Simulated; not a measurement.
**CaCrP2O6: two electronic states of one cell**

Aim: solve CaCrP2O6 (a borrowed structure type, volume estimated) from each of its saved states, at one geometry and mesh, and see which is lowest and how they differ.

Program: an electronic-structure code. Level of theory: DFT, PBEsol, with U_eff = 4.77 eV on Cr d, plane waves, PAW. These are calculated values, not measurements.

**1. Geometry**

Symmetry: R-3, No. 148, trigonal system. The conventional cell has a = 5.018 Å, b = 5.018 Å, c = 16.884 Å, α = 90.00°, β = 90.00°, γ = 120.00°. Around Ca (site symmetry -3) lie 6 O at 2.50 Å. Cr (site symmetry -3) has 6 O at 2.19 Å as nearest neighbours. P (site symmetry 3) has 3 O at 1.33 Å as nearest neighbours. O (site symmetry 1) is surrounded by 1 P at 1.33 Å.

Its coordinates follow in the input file.

The states: A, no atom with a moment over 0.3 μB (no spin polarisation); B, Cr2 up (collinear spin). Each run reads its own saved solution as saved_state.

**2. State A: the run**

File input.yaml:

```yaml
crystal:
  lattice:
    - [2.508983, 4.34567798, 0.0]
    - [-2.508983, 4.34567798, 0.0]
    - [0.0, -2.89711898, 5.62788818]
  atoms:
    - { symbol: Ca, position: [0.0, 0.0, 0.0] }
    - { symbol: Cr, position: [0.5, 0.5, 0.5] }
    - { symbol: P, position: [0.24327, 0.24327, 0.72981] }
    - { symbol: P, position: [0.75673, 0.75673, 0.27019] }
    - { symbol: O, position: [0.4889, 0.9623, 0.7329] }
    - { symbol: O, position: [0.2817, 0.4889, 0.7329] }
    - { symbol: O, position: [0.9623, 0.2817, 0.7329] }
    - { symbol: O, position: [0.5111, 0.0377, 0.2671] }
    - { symbol: O, position: [0.7183, 0.5111, 0.2671] }
    - { symbol: O, position: [0.0377, 0.7183, 0.2671] }
kpoints:
  mp_grid: { grid: [4, 4, 4], shift: [0, 0, 0] }
magnetization:
  spin_polarized: false
scf:
  occupations: { method: fermi_dirac }
  lower_state_search: "off"
  max_iter: 200
hamiltonian:
  pseudopotentials: { kind: paw }
  xc: pbesol
  hubbard:
    projectors: all-electron-ortho-atomic
    sites: [{ species: Cr, l: d, u_eff: 4.77 }]
basis:
  ecutwfc: 420
  fft_grid_basis: typed
output:
  forces: true
  stress: true
  eigenvalues: true
  bader: true
  populations: true
  elf: true
  write_potential: true
  volumetric_format: npy
  dos:
    e_range: [-12, 8]
    de: 0.05
    projected: { site_lists: { Ca: [Ca], Cr: [Cr], O: [O], P: [P] } }
checkpoint:
  read: saved_state
```

**4. State B: the run**

input.yaml: that of step 2 with these lines changed.

```diff
@@ -7,3 +7,3 @@
     - { symbol: Ca, position: [0.0, 0.0, 0.0] }
-    - { symbol: Cr, position: [0.5, 0.5, 0.5] }
+    - { symbol: Cr, position: [0.5, 0.5, 0.5], spin: 3.0 }
     - { symbol: P, position: [0.24327, 0.24327, 0.72981] }
@@ -16,6 +16,20 @@
     - { symbol: O, position: [0.0377, 0.7183, 0.2671] }
+  symmetry: { detect: false, time_reversal: true }
 kpoints:
   mp_grid: { grid: [4, 4, 4], shift: [0, 0, 0] }
+  band_path:
+    path:
+      - [0.0, 0.0, 0.0]
+      - [0.0, 0.0, -0.5]
+      - [0.28916701, -0.28916701, -0.5]
+      - [0.42166597, -0.28916701, -0.21083299]
+      - [0.0, -0.5, 0.0]
+      - [0.0, 0.0, 0.0]
+      - [0.35541649, -0.35541649, 0.0]
+      - [0.35541649, -0.28916701, -0.35541649]
+      - [0.5, 0.0, -0.5]
+      - [0.0, 0.0, 0.0]
+    npoints: 6
 magnetization:
-  spin_polarized: false
+  spin_polarized: true
 scf:
```

(Steps that only read results are left out.)

What does the calculation give? Wanted: for each run, free energy; largest site moment; size of the net moment; gap; pressure; largest force.

The runs gave:

```tsv
state	free energy (meV/atom)	largest site moment (μB)	size of the net moment (μB/cell)	gap (eV)	pressure (GPa)	largest force (eV/Å)	SCF cycles
A	342.3	–	–	metal	57.4	15.99	10
B	0.0	4.36	5.18	metal	63.1	15.72	9
```

**Reading.** State B lies lowest, 342.3 meV per atom under state A. At the same volume their pressures differ by 5.7 GPa, the state with the larger moments having the higher pressure, so it wants the larger volume, as magnetism tends to expand a lattice. Not all runs allow spin: where it is off, the gap in energy is mostly the cost of forbidding moments, not two ends of one search.

Caveats: the k mesh is coarse if the cell is a metal; atoms or cell far from equilibrium.

Time and hardware: of two timed runs behind this (inputs of 10 atoms), the shorter took 37 s of wall time and the longer 59 s, on 2 threads (processor not recorded). The program was a development build.
